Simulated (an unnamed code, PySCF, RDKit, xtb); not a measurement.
# GeSbNHCl: a search for the lowest isomer

Task: start from the formula GeSbNHCl, draw up candidate structures, narrow them down in stages, and characterise the one that lies lowest at 298.15 K.

The funnel: GFN2-xTB relaxations, single points with a density functional, relaxations at B3LYP-D3(BJ)/def2-SVP, harmonic vibrations, and a last energy at a higher level. All values are calculated.

6 further runs of the same task are left out: 2 that didn't finish, 4 set aside as unsound or not needed.

## Step 1: Drawing up candidates

O–O, O–halogen and N–halogen bonds and N–N–N chains are not drawn. That gives 19 candidates.

c089 [N]#[Sb]([Cl])[GeH]; c195 [N]#[Sb]=[GeH][Cl]; c239 [N]#[Ge][SbH][Cl]; c270 [N]#[SbH][Ge][Cl]; c371 [Cl][GeH]=[N+]=[Sb-]; c395 [Cl][Ge]1=[N][SbH]1; c411 [Cl][Ge@@H]1[N]=[Sb]1; c465 [N]#[Sb]([Cl])[GeH] (triplet); c476 [N]#[SbH][Ge][Cl] (triplet); c585 [NH]=[Sb]([Cl])=[Ge] (triplet); c621 [NH]=[Sb]([Cl])=[Ge]; c786 [Cl][Sb-][N+]#[GeH]; c807 [NH]=[Sb]#[Ge][Cl]; c849 [Cl][SbH][N+]#[Ge-]; c852 [Cl][Ge]#[N+][SbH-]; c945 [NH]=[Ge]=[Sb][Cl]; c963 [Cl][Ge]1=[Sb][NH]1; c964 [Cl][Sb@@H]1=[Ge]=[N]1; c984 [Cl][Sb]1[N]=[GeH]1.

Candidates are built by distance geometry, with a force field where one applies, in up to four conformers (letters a to d). 9 starts with atoms placed at random are added, to find patterns that the rules miss.

## Step 2: Cheap relaxation of all starts

All 32 starts are relaxed the same way. One of them, c476a (enumerated, embedded by distance geometry and UFF), in full:

The input, start.xyz:

```xyz
5
c476a
Cl    -3.362641     0.732663     3.995507
Ge    -1.507485     1.818287     3.585700
N     -3.002933     2.653783     0.334916
Sb    -1.497313     2.613127     1.120624
H     -0.449995     1.384132     0.389701
```

Started as:

```sh
$ xtb start.xyz --gfn 2 --opt --uhf 2
```

The log of the run, cut to the lines that bear on the results:

```text
* xtb version 6.7.1
[...]
          :  # basis functions                  35          :
[...]
          :  # electrons                        22          :
[...]
          :  Hamiltonian                  GFN2-xTB          :
[...]
          :  net charge                          0          :
          :  unpaired electrons                  2          :
[...]
   *** convergence criteria satisfied after 26 iterations ***
[...]
   *** GEOMETRY OPTIMIZATION CONVERGED AFTER 110 ITERATIONS ***
[...]
   *** convergence criteria satisfied after 3 iterations ***
[...]
         ::                     SUMMARY                     ::
         :::::::::::::::::::::::::::::::::::::::::::::::::::::
         :: total energy             -12.129757976348 Eh    ::
         :: gradient norm              0.000483297859 Eh/a0 ::
         :: HOMO-LUMO gap              0.321456462072 eV    ::
         ::.................................................::
         :: SCC energy               -12.157270673782 Eh    ::
         :: -> isotropic ES            0.022448063858 Eh    ::
         :: -> anisotropic ES          0.000986261316 Eh    ::
         :: -> anisotropic XC         -0.000148490357 Eh    ::
         :: -> dispersion             -0.004898133484 Eh    ::
         :: repulsion energy           0.027512697434 Eh    ::
         :: add. restraining           0.000000000000 Eh    ::
         :: total charge               0.000000000000 e     ::
         :::::::::::::::::::::::::::::::::::::::::::::::::::::
[...]
        12        0.9980           -0.3034496              -8.2573 (HOMO)
        13        0.0020           -0.2916362              -7.9358 (LUMO)
[...]
          | TOTAL ENERGY              -12.129757976348 Eh   |
          | GRADIENT NORM               0.000483297859 Eh/α |
          | HOMO-LUMO GAP               0.321456462072 eV   |
           -------------------------------------------------
[...]
```

## Step 3: Distinct minima at GFN2-xTB

32 of the 32 relaxations converged; 12 ended on a minimum already found. 20 distinct structures remain:

```
label             start          SMILES after     spin  energy (kcal/mol)           note
 c615  random and drawn  [NH]1[Ge][Cl][Sb]1 ‡  singlet                0.0               
c963a  drawn and random  [Cl][Ge]1[NH][Sb]1 ‡  singlet                0.2               
c621a  drawn and random  [Cl][Sb]1[NH][Ge]1 ‡  singlet                3.1  bonds changed
c964a             drawn    [Cl][SbH][N][Ge] ‡  singlet               10.1  bonds changed
c395a  drawn and random    [Cl][Ge][N][SbH] ‡  singlet               12.6  bonds changed
c984a             drawn    [Cl][Sb][N][GeH] ‡  singlet               17.1  bonds changed
c786a             drawn    [Cl][Sb][N][GeH] ‡  singlet               18.3               
 c528            random  [Cl][Sb]1[N][GeH]1 ‡  singlet               21.7               
c807a             drawn    [NH][Sb][Ge][Cl] ‡  singlet               22.6               
 c092  random and drawn    [Cl][GeH][N][Sb] ‡  singlet               25.8               
c371a             drawn    [Cl][GeH][N][Sb] ‡  singlet               25.8               
c585a             drawn  [Cl][Sb]1[NH][Ge]1 ‡  triplet               49.6  bonds changed
c585b             drawn  [Cl][Sb]1[NH][Ge]1 ‡  triplet               49.6  bonds changed
c476a             drawn    [Cl][GeH][N][Sb] ‡  triplet               51.2  bonds changed
c465a             drawn    [Cl][Sb][N][GeH] ‡  triplet               51.5  bonds changed
c465b             drawn    [Cl][Sb][N][GeH] ‡  triplet               52.3  bonds changed
c239a             drawn     [N]#[Ge][SbH][Cl]  singlet               56.0               
c270a             drawn     [N]#[SbH][Ge][Cl]  singlet               74.8               
c089a             drawn   [N]#[Sb]([Cl])[GeH]  singlet               85.0               
c476b             drawn    [N][Sb][GeH][Cl] ‡  triplet               88.7  bonds changed
```

‡ marks the bonded skeleton alone, with all bonds drawn single: no Lewis structure was assigned that passes a check against the bond lengths.

GFN2-xTB has no spin polarisation, so it can't rank spin states and is rough for open shells.

## Step 4: Second filter: single points

A choice of the minima (the low ones first, few conformers of a pattern, up to a cap) and the lowest that fell apart get a single point at r2SCAN-D4/def2-SVP on the tight-binding geometry, and one at HF/STO-3G for comparison. The lowest singlets are also tried as triplets at the same geometry (label ending in t). The first, c615:

The input, input.yaml:

```yaml
crystal:
  periodic: [false, false, false]
  atoms:
    - {symbol: Cl, position_ang: [-1.640625, -0.701011, 0.268815]}
    - {symbol: Ge, position_ang: [-0.341920, 1.198715, 0.312055]}
    - {symbol: "N", position_ang: [0.854546, 0.271810, -0.581892]}
    - {symbol: Sb, position_ang: [0.415423, -1.759589, -1.077462]}
    - {symbol: H, position_ang: [1.748515, 0.621625, -0.888565]}
basis:
  gaussian:
    orbitals: def2-SVP
total_charge: 0
hamiltonian:
  xc: r2scan
  dispersion: d4
scf:
  lower_state_search: "off"
output: {orbitals: {seedname: orbitals}}
```

Started as:

```sh
$ dft run input.yaml --threads 1 --pin off --max-ram 2610MiB --events-out events.jsonl --progress --plain --runs-dir runs
```

The log of the run, cut to the lines that bear on the results:

```text
Warning: RAYON_NUM_THREADS=1 ignored (pool sized by the plan → 1); use --threads N
Functional definition: r2SCAN
  name "r2SCAN"
[...]
1092 factors; their error is unknown
[...]
mean field -77073.58957861 eV, -2832.4021746585 hartree, gradient 1.2e-6 eV, S^2 0.000000; 0 other end points of the search recorded, 0 dependent functions left out
reference -77073.58958707 eV, -2832.4021749696 hartree; 40, 40 occupied and 55, 55 virtual orbitals, 1092 factors
Total energy: -77073.63290700 eV, -2832.4037669476 hartree
Checks for a lower state left out: stability, starts, cluster_reference, orbital_swaps, neighbouring_geometries, increment
```

It took 3.6 s on 1 thread of AMD EPYC 7R43 (Zen 3), shared host.

Relative energies in kcal/mol, each column from its lowest structure that stays in one piece:

```
 label                SMILES     spin  GFN2-xTB  HF/STO-3G  r2SCAN-D4/def2-SVP
 c621a  [Cl][Sb]1[NH][Ge]1 ‡  singlet       3.1        0.0                 0.0
 c963a  [Cl][Ge]1[NH][Sb]1 ‡  singlet       0.2       23.9                13.3
 c964a    [Cl][SbH][N][Ge] ‡  singlet      10.1        9.6                18.5
  c615  [NH]1[Ge][Cl][Sb]1 ‡  singlet       0.0       20.7                19.6
c963at  [Cl][Ge]1[NH][Sb]1 ‡  triplet         –          –                23.2
 c395a    [Cl][Ge][N][SbH] ‡  singlet      12.6       38.5                30.9
 c984a    [Cl][Sb][N][GeH] ‡  singlet      17.1       43.3                34.4
 c786a    [Cl][Sb][N][GeH] ‡  singlet      18.3       46.9                35.1
 c585b  [Cl][Sb]1[NH][Ge]1 ‡  triplet      49.6       48.4                38.6
 c807a    [NH][Sb][Ge][Cl] ‡  singlet      22.6       79.8                38.8
 c585a  [Cl][Sb]1[NH][Ge]1 ‡  triplet      49.6       49.0                38.9
  c528  [Cl][Sb]1[N][GeH]1 ‡  singlet      21.7       54.3                39.1
 c371a    [Cl][GeH][N][Sb] ‡  singlet      25.8       63.6                48.9
  c092    [Cl][GeH][N][Sb] ‡  singlet      25.8       63.8                49.0
 c476a    [Cl][GeH][N][Sb] ‡  triplet      51.2       23.8                50.9
 c465a    [Cl][Sb][N][GeH] ‡  triplet      51.5       36.3                51.6
 c465b    [Cl][Sb][N][GeH] ‡  triplet      52.3       34.0                52.6
c964at    [Cl][SbH][N][Ge] ‡  triplet         –          –                97.1
```

‡ marks the bonded skeleton alone, with all bonds drawn single: no Lewis structure was assigned that passes a check against the bond lengths.

## Step 5: A second chance for lost patterns

Some ordinary bonding patterns rearranged or fell apart under GFN2-xTB. Their starts are relaxed at r2SCAN-D4/def2-SVP instead (label ending in r). The first, c395ar:

The input, input.yaml:

```yaml
crystal:
  periodic: [false, false, false]
  atoms:
    - symbol: Cl
      position_ang: [-1.164076, 2.584469, -0.706590]
    - symbol: Ge
      position_ang: [-0.855130, 1.394550, 0.782944]
    - symbol: "N"
      position_ang: [-0.563235, 0.393855, 1.961438]
    - symbol: Sb
      position_ang: [1.378997, -0.042992, 1.259686]
    - symbol: H
      position_ang: [2.554207, 1.248038, 1.576198]
basis:
  gaussian: {orbitals: def2-SVP}
scf: {lower_state_search: "off"}
hamiltonian: {xc: {name: r2SCAN}, dispersion: d4}
total_charge: 0
relax: {f_tol: 0.01}
output: {orbitals: {seedname: orbitals}}
```

Started as:

```sh
$ dft run input.yaml --threads 1 --pin off --max-ram 2610MiB --events-out events.jsonl --progress --plain --runs-dir runs
```

The log of the run, cut to the lines that bear on the results:

```text
Warning: RAYON_NUM_THREADS=1 ignored (pool sized by the plan → 1); use --threads N
[...]
[... 2 set-up lines as earlier in the session ...]
[...]
1092 factors; their error is unknown
[...]
mean field -77069.39323037 eV, -2832.2479617050 hartree, gradient 3.1e-6 eV, S^2 0.000000; 0 other end points of the search recorded, 0 dependent functions left out
[...]
reference -77069.39323895 eV, -2832.2479620204 hartree; 40, 40 occupied and 55, 55 virtual orbitals, 1092 factors
[...]
Atom 1 at    -0.358408     1.392158     0.473692 Å, force    -0.001725     0.002039    -0.000835 eV/Å
Atom 2 at    -0.563172     0.615364     2.012980 Å, force     0.003182    -0.002070    -0.000493 eV/Å
Atom 3 at     1.455854    -0.182411     1.231681 Å, force    -0.001366    -0.001686     0.002218 eV/Å
Atom 4 at     2.461409     1.092685     1.845070 Å, force    -0.000115     0.001117    -0.000388 eV/Å
Dipole moment:     0.441486    -0.109600    -0.301950 e Å
Checks for a lower state left out: stability, starts, cluster_reference, orbital_swaps, neighbouring_geometries, increment
```

Wall time 58 s (1 thread of AMD EPYC 7R43 (Zen 3), shared host).

Energies at r2SCAN-D4/def2-SVP after that relaxation, from the lowest structure of the screen (which was not relaxed at this level):

```
 label                 SMILES     spin  energy (kcal/mol)
c395ar    [Cl][Ge]1=[N][SbH]1  singlet               61.7
c411ar  [Cl][Ge@@H]1[N]=[Sb]1  singlet               43.1
c945ar     [NH]=[Ge]=[Sb][Cl]  singlet               35.1
c195ar     [N][Sb][GeH][Cl] ‡  singlet               77.4
```

‡ marks the bonded skeleton alone, with all bonds drawn single: no Lewis structure was assigned that passes a check against the bond lengths.

## Step 6: Relaxing the best candidates

4 candidates are relaxed at B3LYP-D3(BJ)/def2-SVP (chosen among the lowest in one piece). The first, c621a:

The input, input.yaml:

```yaml
crystal:
  periodic: [false, false, false]
  atoms:
    - {symbol: Cl, position_ang: [-0.506494, 0.088005, 2.703804]}
    - {symbol: Ge, position_ang: [-3.353270, 2.358867, 2.816741]}
    - {symbol: N, position_ang: [-2.510895, 2.259744, 1.297274]}
    - {symbol: Sb, position_ang: [-0.740937, 2.444006, 2.388110]}
    - {symbol: H, position_ang: [-2.635241, 2.073261, 0.316106]}
basis:
  gaussian:
    orbitals: def2-SVP
scf:
  lower_state_search: off
hamiltonian:
  xc: {name: B3LYP}
  dispersion: d3bj
relax:
  f_tol: 0.003
```

Started as:

```sh
$ dft run input.yaml --threads 1 --pin off --max-ram 2610MiB --events-out events.jsonl --progress --plain --runs-dir runs
```

The log of the run, cut to the lines that bear on the results:

```text
Warning: RAYON_NUM_THREADS=1 ignored (pool sized by the plan → 1); use --threads N
[...]
Functional definition: B3LYP
  name "B3LYP"
[...]
1085 factors; integrals over basis functions are off by at most 5.2e-4 eV
[...]
mean field -77077.28228370 eV, -2832.5378790676 hartree, gradient 5.5e-6 eV, S^2 0.000000; 0 other end points of the search recorded, 0 dependent functions left out
[...]
Atom 1 at    -3.421831     2.377926     2.829287 Å, force    -0.000554    -0.000678    -0.001421 eV/Å
Atom 2 at    -2.511112     2.315022     1.269740 Å, force     0.001496     0.000441     0.001600 eV/Å
Atom 3 at    -0.726474     2.413779     2.377523 Å, force     0.001873     0.001311     0.000639 eV/Å
Atom 4 at    -2.675243     2.093218     0.288899 Å, force    -0.002524    -0.000296    -0.001120 eV/Å
Dipole moment:    -0.319817     0.533349    -0.196651 e Å
Checks for a lower state left out: stability, starts, cluster_reference, orbital_swaps, neighbouring_geometries, increment
```

Run time: 44 s. Hardware: 1 thread of AMD EPYC 7R43 (Zen 3), shared host.

Energy change by step (eV): 0.0000, -0.0720, -0.1103, -0.0966, -0.1208, -0.1214, -0.1215, -0.1215.

After the run. Bond lengths: Ge2–N3 1.807 Å, Cl1–Sb4 2.440 Å, Ge2–Sb4 2.733 Å, N3–Sb4 2.103 Å, N3–H5 1.019 Å. Angles: Ge2–N3–Sb4 88.4°, N3–Ge2–Sb4 50.3°, Cl1–Sb4–Ge2 95.1°, Cl1–Sb4–N3 98.3°, Ge2–Sb4–N3 41.4°, Ge2–N3–H5 139.2°, Sb4–N3–H5 130.8°.

## Step 7: After refinement

```
label     spin  r2SCAN-D4/def2-SVP (kcal/mol)  B3LYP-D3(BJ)/def2-SVP, relaxed (kcal/mol)  time
c621a  singlet                            0.0                                        0.0  44 s
c963a  singlet                           13.3                                       13.1  56 s
 c615  singlet                           19.6                                       15.9  41 s
c964a  singlet                           18.5                                       16.5  44 s
```

c621a: Bond lengths: Ge2–N3 1.807 Å, Cl1–Sb4 2.440 Å, Ge2–Sb4 2.733 Å, N3–Sb4 2.103 Å, N3–H5 1.019 Å. Angles: Ge2–N3–Sb4 88.4°, N3–Ge2–Sb4 50.3°, Cl1–Sb4–Ge2 95.1°, Cl1–Sb4–N3 98.3°, Ge2–Sb4–N3 41.4°, Ge2–N3–H5 139.2°, Sb4–N3–H5 130.8°.

c963a: Bond lengths: Cl1–Ge2 2.282 Å, Ge2–N3 1.968 Å, N3–Sb4 1.980 Å, N3–H5 1.022 Å. Angles: Cl1–Ge2–N3 96.8°, Ge2–N3–Sb4 91.6°, Ge2–N3–H5 137.9°, Sb4–N3–H5 126.7°.

c615: Bond lengths: Cl1–Ge2 2.479 Å, Ge2–N3 1.808 Å, Cl1–Sb4 2.606 Å, N3–Sb4 2.116 Å, N3–H5 1.022 Å. Angles: Cl1–Ge2–N3 83.0°, Ge2–Cl1–Sb4 83.4°, Ge2–N3–Sb4 119.0°, Cl1–Sb4–N3 74.6°, Ge2–N3–H5 121.1°, Sb4–N3–H5 120.0°.

c964a: Bond lengths: Ge2–N3 1.674 Å, Cl1–Sb4 2.418 Å, N3–Sb4 2.024 Å, Sb4–H5 1.738 Å. Angles: Ge2–N3–Sb4 172.5°, Cl1–Sb4–N3 99.0°, Cl1–Sb4–H5 93.4°, N3–Sb4–H5 94.3°.

## Step 8: Harmonic analysis of the finalists

The lowest few in one piece go on as finalists (c964a drops out). Harmonic vibrations at B3LYP-D3(BJ)/def2-SVP test each finalist and give the zero-point energy and the thermal terms. The first, c621a:

The input, input.yaml:

```yaml
crystal:
  periodic: [false, false, false]
  atoms:
    - symbol: Cl
      position_ang: [-0.412177, 0.023938, 2.756587]
    - symbol: Ge
      position_ang: [-3.421831, 2.377926, 2.829287]
    - symbol: "N"
      position_ang: [-2.511112, 2.315022, 1.269740]
    - symbol: Sb
      position_ang: [-0.726474, 2.413779, 2.377523]
    - symbol: H
      position_ang: [-2.675243, 2.093218, 0.288899]
basis:
  gaussian:
    orbitals: def2-SVP
hamiltonian:
  xc: {name: B3LYP}
  dispersion: d3bj
scf:
  lower_state_search: off
phonons: {}
```

Started as:

```sh
$ dft run input.yaml --threads 1 --pin off --max-ram 2610MiB --events-out events.jsonl --progress --plain --runs-dir runs
```

The log of the run, cut to the lines that bear on the results:

```text
Warning: RAYON_NUM_THREADS=1 ignored (pool sized by the plan → 1); use --threads N
[... 2 set-up lines as earlier in the session ...]
[...]
1086 factors; integrals over basis functions are off by at most 3.6e-4 eV
[...]
mean field -77077.41428911 eV, -2832.5427301768 hartree, gradient 6.6e-6 eV, S^2 0.000000; 0 other end points of the search recorded, 0 dependent functions left out
[...]
Atom 3 at    -0.726474     2.413779     2.377523 Å, force     0.001908     0.001266     0.000519 eV/Å
Atom 4 at    -2.675243     2.093218     0.288899 Å, force    -0.002519    -0.000272    -0.001094 eV/Å
Dipole moment:    -0.319817     0.533350    -0.196650 e Å
Vibrations: 70.79 171.54 204.39 330.02 506.35 530.30 726.22 895.62 3565.46 cm⁻¹, zero-point energy 0.433988 eV
Checks for a lower state left out: stability, starts, cluster_reference, orbital_swaps, neighbouring_geometries, increment
```

Wall time 2.4 min (1 thread of AMD EPYC 7R43 (Zen 3), shared host).

## Step 9: Zero-point energy and free-energy terms

At 298.15 K and 1 atm, ideal gas, rigid rotor and harmonic oscillator:

```
label                SMILES     spin  point group  lowest mode (cm⁻¹)  zero-point (kcal/mol)  G − E (kcal/mol)
c621a  [Cl][Sb]1[NH][Ge]1 ‡  singlet           C1                  71                   10.0             -11.0
c963a  [Cl][Ge]1[NH][Sb]1 ‡  singlet           C1                  45                    9.8             -11.5
 c615  [NH]1[Ge][Cl][Sb]1 ‡  singlet           Cs                 176                   10.1             -10.1
```

Chiral structures get −RT ln 2 for their mirror image.

‡ marks the bonded skeleton alone, with all bonds drawn single: no Lewis structure was assigned that passes a check against the bond lengths.

## Step 10: Last filter: a higher level

Single points at CCSD(T)/def2-SVP + MP2/def2-TZVPP - MP2/def2-SVP on the refined geometries decide the order.

c621a, CCSD(T)/def2-SVP:

The input, input.yaml:

```yaml
crystal:
  periodic: [false, false, false]
  atoms:
    - {symbol: Cl, position_ang: [-0.412177, 0.023938, 2.756587]}
    - {symbol: Ge, position_ang: [-3.421831, 2.377926, 2.829287]}
    - {symbol: "N", position_ang: [-2.511112, 2.315022, 1.269740]}
    - {symbol: Sb, position_ang: [-0.726474, 2.413779, 2.377523]}
    - {symbol: H, position_ang: [-2.675243, 2.093218, 0.288899]}
basis:
  gaussian:
    orbitals: def2-SVP
correlation:
  method: ccsd_t
  frozen_orbitals: {H: 0, "N": 1, Ge: 9, Sb: 4, Cl: 5}
```

Started as:

```sh
$ dft run input.yaml --threads 1 --pin off --max-ram 2610MiB --events-out events.jsonl --progress --plain --runs-dir runs
```

The log of the run, cut to the lines that bear on the results:

```text
Warning: RAYON_NUM_THREADS=1 ignored (pool sized by the plan → 1); use --threads N
Functional definition: HF
  name "HF"
[...]
1003 factors; integrals over basis functions are off by at most 7.4e-4 eV
[...]
mean field -76973.66864173 eV, -2828.7301479569 hartree, gradient 1.7e-6 eV, S^2 0.000000; 0 other end points of the search recorded, 0 dependent functions left out
19 core orbitals not correlated: weight in the atoms' cores, before any rotation towards them, 1.000 or more for the frozen orbitals, at most 0.000 for the correlated occupied ones
reference -76973.66864173 eV, -2828.7301479569 hartree; 21, 21 occupied and 55, 55 virtual orbitals, 1003 factors
second order -16.93301833 eV of doubles, -0.00000000 eV of singles
cycle   1  -16.74123809 eV  change    1.9e-1 eV  update   1.4e-1
[...]
cycle  10  -17.46133945 eV  change    3.5e-5 eV  update   4.7e-5
perturbative correction -0.69268445 eV, -0.0254556839 hartree
Total energy: -76991.82266562 eV, -2829.3972960298 hartree
```

Run time: 22 s. Hardware: 1 thread of AMD EPYC 7R43 (Zen 3), shared host.

## Step 11: c621a at MP2/def2-TZVPP

The input, input.yaml:

```yaml
crystal:
  periodic: [false, false, false]
  atoms:
    - {symbol: Cl, position_ang: [-0.412177, 0.023938, 2.756587]}
    - {symbol: Ge, position_ang: [-3.421831, 2.377926, 2.829287]}
    - {symbol: N, position_ang: [-2.511112, 2.315022, 1.269740]}
    - {symbol: Sb, position_ang: [-0.726474, 2.413779, 2.377523]}
    - {symbol: H, position_ang: [-2.675243, 2.093218, 0.288899]}
basis:
  gaussian:
    orbitals: def2-TZVPP
correlation:
  method: mp2
  frozen_orbitals: {H: 0, "N": 1, Ge: 9, Sb: 4, Cl: 5}
```

Started as:

```sh
$ dft run input.yaml --threads 1 --pin off --max-ram 2610MiB --events-out events.jsonl --progress --plain --runs-dir runs
```

The log of the run, cut to the lines that bear on the results:

```text
Warning: RAYON_NUM_THREADS=1 ignored (pool sized by the plan → 1); use --threads N
[... 2 set-up lines as earlier in the session ...]
[...]
1307 factors; integrals over basis functions are off by at most 1.1e-3 eV
[...]
mean field -76987.39330885 eV, -2829.2345201708 hartree, gradient 2.1e-6 eV, S^2 0.000000; 0 other end points of the search recorded, 0 dependent functions left out
19 core orbitals not correlated: weight in the atoms' cores, before any rotation towards them, 1.000 or more for the frozen orbitals, at most 0.000 for the correlated occupied ones
reference -76987.39330885 eV, -2829.2345201708 hartree; 21, 21 occupied and 145, 145 virtual orbitals, 1307 factors
second order -26.41271439 eV of doubles, -0.00000000 eV of singles
Total energy: -77013.80602324 eV, -2830.2051695214 hartree
```

Run time: 14 s. Hardware: 1 thread of AMD EPYC 7R43 (Zen 3), shared host.

(Part 1 of 2 ends here.)
